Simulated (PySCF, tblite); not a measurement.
# C₄H₇B₂ClF₂: geometry, infrared bands and NMR shifts

Wanted: the infrared bands and NMR shifts of C₄H₇B₂ClF₂ (`B[C@@H](B(F)F)[C@@H](Cl)C=C`), by calculation.

The runs use tblite 0.8.0 and PySCF 2.14.0, with density-fitted response routines of our own; the level of theory stands in each step. All values are computed, except where a source is named. Atoms count from 0, in the outputs and in this text.

**1. Starting geometry**

16 atoms, charge 0, multiplicity 1; geometry from: force field or distance geometry start.

Bonds of the start (Å): B0–C1 1.60, C1–B2 1.59, B2–F3 1.44, B2–F4 1.45, C1–C5 1.55, C5–Cl6 1.79, C5–C7 1.52, C7–C8 1.33, B0–H9 1.18, B0–H10 1.18, C1–H11 1.10, C5–H12 1.13, C7–H13 1.09, C8–H14 1.08, C8–H15 1.08.

**2. Relaxing the molecule with GFN2-xTB**

Job settings and geometry (Å):

```
{"job": {"kind": "relax", "xc": "GFN2-xTB", "basis": "xTB"}, "charge": 0, "multiplicity": 1}
B     -1.905100    -1.422800    -0.490700
C     -0.864600    -0.227400    -0.687700
B     -1.558900     1.110100    -0.170900
F     -1.918400     1.285600     1.210500
F     -1.818900     2.187800    -1.098200
C      0.460900    -0.512600     0.071300
Cl     1.219000    -2.027900    -0.514600
C      1.473600     0.609100    -0.111100
C      2.574300     0.681900     0.637300
H     -2.326600    -2.004200    -1.428000
H     -2.276300    -1.736100     0.589800
H     -0.654100    -0.133300    -1.763100
H      0.248800    -0.625700     1.171300
H      1.295700     1.370600    -0.867600
H      2.775300    -0.047200     1.403800
H      3.267700     1.501000     0.499000
```

Launch:

```bash
OMP_NUM_THREADS=1 python probes_run.py task.json out
```

This one command runs all jobs of the session in turn.

Output:

```text
step      E/eV     max force
  0    -779.46856    3.570
  1    -779.85325    2.321
  2    -779.94058    3.384
  3    -780.06000    0.726
  4    -780.08336    0.415
  5    -780.10201    0.228
  6    -780.10479    0.165
  7    -780.10968    0.147
  8    -780.11205    0.199
  9    -780.11602    0.187
 10    -780.11977    0.148
 11    -780.12350    0.153
 12    -780.12672    0.146
 13    -780.12976    0.142
 14    -780.13248    0.145
 15    -780.13489    0.140
 16    -780.13715    0.121
 17    -780.13968    0.153
 18    -780.14264    0.180
 19    -780.14570    0.163
 20    -780.14882    0.146
 21    -780.15228    0.151
 22    -780.15624    0.190
 23    -780.16058    0.215
 24    -780.16497    0.181
 25    -780.16914    0.154
 26    -780.17358    0.201
 27    -780.17905    0.245
 28    -780.18437    0.201
 29    -780.18793    0.189
 30    -780.18528    0.326
 31    -780.19260    0.153
 32    -780.19462    0.129
 33    -780.20269    0.142
 34    -780.20532    0.147
 35    -780.20871    0.149
 36    -780.21239    0.143
 37    -780.21549    0.103
 38    -780.21761    0.088
 39    -780.21912    0.086
 40    -780.22040    0.085
 41    -780.22171    0.116
 42    -780.22298    0.097
 43    -780.22427    0.097
 44    -780.22544    0.072
 45    -780.22635    0.086
 46    -780.22714    0.095
 47    -780.22818    0.079
 48    -780.22913    0.064
 49    -780.23008    0.068
 50    -780.23100    0.076
 51    -780.23200    0.090
 52    -780.23324    0.074
 53    -780.23471    0.096
 54    -780.23608    0.088
 55    -780.23723    0.073
 56    -780.23813    0.066
 57    -780.23875    0.053
 58    -780.23942    0.070
 59    -780.24026    0.083
 60    -780.24123    0.084
 61    -780.24230    0.081
 62    -780.24339    0.088
 63    -780.24429    0.081
 64    -780.24510    0.070
 65    -780.24604    0.076
 66    -780.24714    0.071
 67    -780.24831    0.066
 68    -780.24946    0.071
 69    -780.25049    0.080
 70    -780.25161    0.081
 71    -780.25315    0.078
 72    -780.25488    0.131
 73    -780.25667    0.097
 74    -780.25799    0.175
 75    -780.25963    0.065
 76    -780.26074    0.071
 77    -780.26165    0.076
 78    -780.26251    0.073
 79    -780.26308    0.054
 80    -780.26353    0.049
 81    -780.26392    0.047
 82    -780.26442    0.048
 83    -780.26493    0.041
 84    -780.26524    0.050
 85    -780.26541    0.041
 86    -780.26554    0.034
 87    -780.26567    0.026
 88    -780.26580    0.024
 89    -780.26589    0.034
 90    -780.26597    0.033
 91    -780.26607    0.025
 92    -780.26622    0.034
 93    -780.26641    0.033
 94    -780.26660    0.041
 95    -780.26676    0.046
 96    -780.26693    0.043
 97    -780.26716    0.039
 98    -780.26746    0.046
 99    -780.26776    0.045
100    -780.26799    0.040
101    -780.26813    0.030
102    -780.26825    0.033
103    -780.26837    0.035
104    -780.26846    0.023
105    -780.26851    0.014
106    -780.26854    0.014
107    -780.26857    0.019
108    -780.26860    0.014
109    -780.26864    0.016
110    -780.26867    0.016
111    -780.26870    0.022
112    -780.26874    0.027
113    -780.26880    0.025
114    -780.26886    0.018
115    -780.26889    0.014
116    -780.26892    0.013
117    -780.26893    0.009
```

The steps of the relaxation: (not every step is listed)

| step | energy from step 0 (eV) | largest force (eV/Å) |
| --- | --- | --- |
| 0 | 0.0000 | 3.5705 |
| 1 | -0.3847 | 2.3214 |
| 2 | -0.4720 | 3.3843 |
| 3 | -0.5914 | 0.7265 |
| 4 | -0.6148 | 0.4149 |
| 5 | -0.6334 | 0.2275 |
| 6 | -0.6362 | 0.1648 |
| 7 | -0.6411 | 0.1468 |
| 8 | -0.6435 | 0.1989 |
| 18 | -0.6741 | 0.1801 |
| 28 | -0.7158 | 0.2007 |
| 38 | -0.7491 | 0.0883 |
| 48 | -0.7606 | 0.0643 |
| 58 | -0.7709 | 0.0701 |
| 68 | -0.7809 | 0.0712 |
| 78 | -0.7939 | 0.0733 |
| 88 | -0.7972 | 0.0237 |
| 98 | -0.7989 | 0.0462 |
| 108 | -0.8000 | 0.0145 |
| 112 | -0.8002 | 0.0269 |
| 113 | -0.8002 | 0.0247 |
| 114 | -0.8003 | 0.0182 |
| 115 | -0.8003 | 0.0143 |
| 116 | -0.8004 | 0.0128 |
| 117 | -0.8004 | 0.0090 |

Distances of close pairs at the start and the end, largest changes first:

| bond | before (Å) | after (Å) | change (Å) |
| --- | --- | --- | --- |
| B2–F4 | 1.445 | 1.316 | -0.129 |
| B2–F3 | 1.438 | 1.317 | -0.121 |
| C5–H12 | 1.126 | 1.091 | -0.035 |
| C5–C7 | 1.522 | 1.491 | -0.031 |
| C1–C5 | 1.554 | 1.533 | -0.021 |
| B0–H10 | 1.185 | 1.166 | -0.019 |
| B0–C1 | 1.597 | 1.581 | -0.016 |
| B0–H9 | 1.181 | 1.166 | -0.015 |

The final coordinates are the input of the step that follows.

**3. Harmonic vibrations with GFN2-xTB**

Job settings and geometry (Å):

```
{"job": {"kind": "ir", "xc": "GFN2-xTB", "basis": "xTB"}, "charge": 0, "multiplicity": 1}
B     -1.940756    -1.335183    -0.512217
C     -0.790342    -0.264467    -0.686344
B     -1.384985     1.080852    -0.099303
F     -1.140119     1.505666     1.122789
F     -2.209133     1.849777    -0.778460
C      0.538088    -0.641668    -0.020251
Cl     1.140677    -2.171035    -0.771749
C      1.592261     0.396203    -0.204828
C      2.264182     0.942218     0.791995
H     -2.840174    -1.327054    -1.254197
H     -1.900212    -2.096376     0.370219
H     -0.619299    -0.097064    -1.754915
H      0.394586    -0.867428     1.037790
H      1.788564     0.677719    -1.230645
H      2.082536     0.663562     1.816691
H      3.016527     1.693223     0.624878
```

Output:

```text
mode    cm-1     km/mol
  1      42.3      0.73
  2      50.0      1.36
  3      59.2      0.40
  4     112.6      2.10
  5     154.9      1.77
  6     167.4      0.22
  7     232.0      3.70
  8     242.2      2.05
  9     263.4      1.56
 10     317.8      6.04
 11     405.3      3.44
 12     456.7      3.70
 13     474.7     23.90
 14     523.3     38.39
 15     618.2      8.30
 16     740.7      5.67
 17     761.3      7.81
 18     801.7      9.48
 19     833.8    104.22
 20     903.6      9.11
 21     939.1      4.71
 22     967.7     42.64
 23    1014.7     13.36
 24    1038.6    193.47
 25    1087.3     24.94
 26    1122.5      1.56
 27    1162.0     40.99
 28    1181.1    112.40
 29    1205.4     27.84
 30    1239.6    339.88
 31    1279.4    230.95
 32    1290.6     71.91
 33    1313.3    166.09
 34    1408.4      0.69
 35    1705.9      2.21
 36    2667.4     60.07
 37    2713.4     93.49
 38    2935.1      6.06
 39    2964.9      8.86
 40    3067.4     14.04
 41    3106.7     10.04
 42    3136.5     27.28
```

Which atoms move in the most intense modes:

| cm⁻¹ | km/mol | atoms |
| --- | --- | --- |
| 834 | 104.2 | H10 24 %, H9 21 %, B0 17 %, C1 16 % |
| 1039 | 193.5 | H11 66 %, C1 17 % |
| 1181 | 112.4 | H9 35 %, H10 34 %, B0 17 % |
| 1240 | 339.9 | B2 48 %, H12 19 % |
| 1279 | 230.9 | B2 55 %, F3 15 % |
| 1291 | 71.9 | H13 56 % |
| 1313 | 166.1 | H11 27 %, H12 19 %, B2 18 %, C1 15 % |
| 2713 | 93.5 | H9 47 %, H10 42 %, B0 12 % |

**4. NMR shieldings: PBE0/pcSseg-1**

Same as in step 3 but for these lines:

```diff
@@ -1,2 +1,2 @@
-{"job": {"kind": "ir", "xc": "GFN2-xTB", "basis": "xTB"}, "charge": 0, "multiplicity": 1}
+{"job": {"kind": "nmr", "xc": "PBE0", "basis": "pcSseg-1"}, "charge": 0, "multiplicity": 1}
 B     -1.940756    -1.335183    -0.512217
```

With the program's defaults for keys left out, this is: GIAO PBE0/pcSseg-1 NMR shielding, non-relativistic, gas phase.

Output:

```text
coarse grid: 14656 points
cycle   1  E = -865.5020453123  dE =  9.812e-01  |g| = 6.805e-01  |ddm| = 3.562e+00
cycle   2  E = -865.4527287473  dE =  4.932e-02  |g| = 9.226e-01  |ddm| = 1.010e+00
cycle   3  E = -865.5866224731  dE = -1.339e-01  |g| = 8.867e-02  |ddm| = 5.712e-01
cycle   4  E = -865.5881787777  dE = -1.556e-03  |g| = 3.814e-02  |ddm| = 1.035e-01
cycle   5  E = -865.5884971394  dE = -3.184e-04  |g| = 1.472e-02  |ddm| = 4.281e-02
cycle   6  E = -865.5885464816  dE = -4.934e-05  |g| = 2.552e-03  |ddm| = 1.296e-02
cycle   7  E = -865.5885479384  dE = -1.457e-06  |g| = 8.498e-04  |ddm| = 2.845e-03
final grid: 139808 points
cycle   8  E = -865.6487645206  dE = -7.853e-05  |g| = 7.642e-03  |ddm| = 3.035e-02
cycle   9  E = -865.6487608875  dE =  3.633e-06  |g| = 8.323e-03  |ddm| = 1.459e-02
cycle  10  E = -865.6487786337  dE = -1.775e-05  |g| = 1.455e-03  |ddm| = 8.853e-03
cycle  11  E = -865.6487790686  dE = -4.349e-07  |g| = 4.007e-04  |ddm| = 1.712e-03
cycle  12  E = -865.6487791025  dE = -3.389e-08  |g| = 1.201e-04  |ddm| = 3.510e-04
cycle  13  E = -865.6487791058  dE = -3.325e-09  |g| = 3.917e-05  |ddm| = 1.297e-04
cycle  14  E = -865.6487791062  dE = -3.597e-10  |g| = 7.348e-06  |ddm| = 3.040e-05
converged SCF energy = -865.6487791062

GIAO shielding tensors (ppm)
atom      isotropic    diamagn.    paramagn.     s11        s22        s33       span
  0 B       11.592     191.372    -179.780    -56.241    -35.435    126.452    182.693
  1 C      127.837     258.696    -130.859     79.898    130.852    172.761     92.863
  2 B       76.244     193.704    -117.460     56.592     81.555     90.585     33.994
  3 F      228.632     471.145    -242.513     42.832    274.967    368.098    325.267
  4 F      229.850     466.148    -236.298     53.583    284.495    351.473    297.890
  5 C      116.391     246.202    -129.810     99.913    116.063    133.197     33.284
  6 Cl     694.784    1147.655    -452.871    409.082    647.836   1027.435    618.353
  7 C       38.181     256.638    -218.458    -83.563     54.983    143.122    226.685
  8 C       62.596     253.630    -191.034    -45.831     72.560    161.058    206.888
  9 H       23.867      28.818      -4.951     16.675     27.272     27.653     10.978
 10 H       23.666      29.239      -5.573     14.753     27.124     29.121     14.368
 11 H       28.325      32.637      -4.312     24.408     29.017     31.550      7.142
 12 H       26.691      32.847      -6.156     22.895     26.444     30.735      7.840
 13 H       25.715      31.944      -6.229     22.912     25.401     28.832      5.920
 14 H       26.036      31.339      -5.303     22.133     25.519     30.457      8.324
 15 H       26.232      28.594      -2.363     23.602     25.205     29.888      6.285
```

Wall time 44 s (1 thread of Arm Neoverse V1, shared host); peak memory 0.86 GiB.

Shifts follow as δ = σ(reference) − σ, with reference shieldings (ppm) from runs at the same level and on the same kind of geometry: ¹H TMS 31.72, ¹³C TMS 186.9, ¹⁹F CFCl3 170.9, ¹¹B BF3·OEt2 100.1, ³⁵Cl HCl 950. The references are single molecules in the gas phase, so shifts against H2O, NH3, PH3, H3PO4 or CFCl3 are not on the usual liquid scales and can be off by tens of ppm. Atoms listed in one row are averaged.

| atoms | environment | σ (ppm) | δ (ppm) | δ scaled to CDCl3 |
| --- | --- | --- | --- | --- |
| C7 | alkene CH | 38.2 | 148.7 | 143.3 |
| C8 | terminal =CH2 carbon | 62.6 | 124.3 | 119.4 |
| C5 | allylic sp3 CH bonded to Cl | 116.4 | 70.5 | 66.9 |
| C1 | sp3 CH bonded to 2 B | 127.8 | 59.1 | 55.8 |
| H9, H10 | hydrogen on a boron bonded to C | 23.77 | 7.95 | – |
| H13 | hydrogen on an alkene CH | 25.72 | 6.00 | 5.76 |
| H14 | hydrogen on a terminal =CH2 carbon | 26.04 | 5.68 | 5.46 |
| H15 | hydrogen on a terminal =CH2 carbon | 26.23 | 5.49 | 5.28 |
| H12 | hydrogen on an allylic sp3 CH bonded to Cl | 26.69 | 5.03 | 4.84 |
| H11 | hydrogen on an sp3 CH bonded to 2 B | 28.32 | 3.39 | 3.30 |
| B0 | boron bonded to C, 2 H | 11.6 | 88.5 | – |
| B2 | boron bonded to C, 2 F | 76.2 | 23.8 | – |
| F3, F4 | fluorine bonded to B | 229.2 | -58.3 | – |
| Cl6 | chlorine bonded to C | 695 | 255 | – |

The scaled column applies a straight-line fit of computed shieldings to shifts measured in CDCl3, with any fitted terms for Cl, Br or S neighbours, and one for carbons that bear F (root-mean-square error 0.16 ppm for H, 1.9 ppm for C).

The run also stored atomic charges by several schemes (e):

| atoms | Mulliken | IAO | Hirshfeld | ESP fit |
| --- | --- | --- | --- | --- |
| B0 | 0.18 | 0.08 | 0.16 | 0.40 |
| C1 | -0.59 | -0.43 | -0.17 | -0.40 |
| B2 | 0.80 | 0.74 | 0.32 | 0.78 |
| F3, F4 | -0.28 | -0.31 | -0.13 | -0.30 |
| C5 | -0.23 | -0.06 | 0.01 | -0.23 |
| Cl6 | -0.11 | -0.12 | -0.06 | -0.10 |
| C7 | -0.15 | -0.15 | -0.05 | -0.13 |
| C8 | -0.10 | -0.29 | -0.08 | -0.36 |

Mayer bond orders: B0–C1 0.96, C1–B2 0.92, B2–F3 1.12, B2–F4 1.13, C1–C5 0.96, C5–Cl6 1.01, C5–C7 0.98, C7–C8 1.96.

The fields below are evaluated on a grid from the run's orbitals.

Frontier orbitals at PBE0/pcSseg-1, with the share of their density that lies nearest to each atom:

| orbital | energy (eV) | lies on |
| --- | --- | --- |
| HOMO | -8.04 | C7, C8 about 31 % each; Cl6 20 % |
| LUMO | -2.15 | B0 44 %; H9, H10 about 12 % each; B2 12 % |

ELF in a plane through or near 6 of the atoms.

Ten even steps from '0' (0.00) to '9' (1.00):
```
0000000000000000000000000000
0000000000000000000000000000
0000000000000000000000000000
0000000000000003553100000000
0000000000000005888510000000
0000000000000015758620000000
0000011012100013776400000000
0000799535620042221000000000
0003999857751089851027820000
0003999868654162265499992000
0000487687448682197699994000
0000014687587275583399981000
0000014675335641121148830000
0000001210037676200000000000
0000000000586619830000000000
0000000002688369740000000000
0000000001467776420000000000
0000000000022221100000000000
0000000000000000000000000000
0000000000000000000000000000
```
The map spans 12.2 Å across and 10.2 Å up, centred on the molecule. Atoms in the plane (x, y in Å): C1 (1.0, 0.0), F4 (1.5, 2.5), Cl6 (-0.1, -2.5), C7 (-1.5, -0.2), H9 (3.3, -0.3), H15 (-3.5, 0.5).

log10 of the density (e/Å³) in the same plane.

Values, 10 rows by 14 columns:
```
-4.0 -4.0 -4.0 -4.0 -4.0 -4.0 -4.0 -4.0 -4.0 -4.0 -4.0 -4.0 -4.0 -4.0
-4.0 -4.0 -4.0 -4.0 -4.0 -4.0 -4.0 -3.0 -2.1 -2.2 -3.5 -4.0 -4.0 -4.0
-4.0 -4.0 -4.0 -3.8 -3.6 -3.5 -2.8 -1.3  0.3  0.1 -1.6 -3.9 -4.0 -4.0
-4.0 -3.9 -2.7 -2.0 -1.9 -2.0 -1.9 -0.7  0.3 -0.1 -1.6 -3.1 -4.0 -4.0
-4.0 -3.1 -1.4 -0.2 -0.5 -0.6 -1.2 -0.4  0.0 -0.9 -1.4 -1.7 -2.9 -4.0
-4.0 -3.1 -1.6 -0.4  0.1  1.6  0.1  0.1  0.4 -0.1  0.1 -0.4 -2.2 -3.6
-4.0 -4.0 -2.7 -1.6 -1.1 -0.7 -0.2 -0.2 -0.9 -1.0 -0.9 -1.4 -2.7 -3.9
-4.0 -4.0 -4.0 -3.1 -2.3 -1.1  0.2  0.5 -0.7 -2.0 -2.7 -3.1 -3.9 -4.0
-4.0 -4.0 -4.0 -4.0 -2.9 -1.6 -0.6 -0.5 -1.4 -2.6 -3.9 -4.0 -4.0 -4.0
-4.0 -4.0 -4.0 -4.0 -4.0 -2.9 -2.3 -2.2 -2.8 -3.9 -4.0 -4.0 -4.0 -4.0
```
The map spans 12.2 Å across and 10.2 Å up, centred on the molecule. Atoms in the plane (x, y in Å): C1 (1.0, 0.0), F4 (1.5, 2.5), Cl6 (-0.1, -2.5), C7 (-1.5, -0.2), H9 (3.3, -0.3), H15 (-3.5, 0.5).

On the surface of density 0.002 e/bohr³ the electrostatic potential runs from -0.69 V near Cl6 to 2.04 V near B2.

**5. Results**

| quantity | value |
| --- | --- |
| strongest single infrared mode (GFN2-xTB) | 1240 cm⁻¹, 340 km/mol |
| zero-point energy (GFN2-xTB) | 66.8 kcal/mol |
| ¹³C shifts against TMS (PBE0/pcSseg-1) | 148.7, 124.3, 70.5, 59.1 ppm |
| ¹H shifts against TMS (PBE0/pcSseg-1, means over atoms taken as alike) | 7.95, 6.00, 5.68, 5.49, 5.03, 3.39 ppm |
| ¹¹B shifts against BF3·OEt2 (PBE0/pcSseg-1) | 88.5, 23.8 ppm |
| ¹⁹F shifts against CFCl3 (PBE0/pcSseg-1, means over atoms taken as alike) | -58.3 ppm |
| ³⁵Cl shifts against HCl (PBE0/pcSseg-1) | 255 ppm |
| surface potential, least and greatest | -0.69 V and 2.04 V |

In words: Relaxing lowered the energy by 0.800 eV in 117 steps; the close pair that moved most is B2–F4, from 1.445 to 1.316 Å. No mode is imaginary among the 42: a minimum at this level. The strongest single mode, at 1240 cm⁻¹, is spread over many atoms; the largest shares are those of B2, H12. GFN2-xTB is a fitted tight-binding method: band positions and strengths are rough. Its intensities can rank the bands wrongly. C7 (alkene CH) lies farthest downfield among carbon, at 148.7 ppm; an sp2 carbon of a C=C bond. At PBE0/pcSseg-1: The largest span, 618 ppm, is at Cl6, where the paramagnetic term is -453 ppm. At PBE0/pcSseg-1, counted by nearest atom on the grid, the HOMO lies on C7, C8 about 31 % each; Cl6 20 %, the LUMO on B0 44 %; H9, H10 about 12 % each.
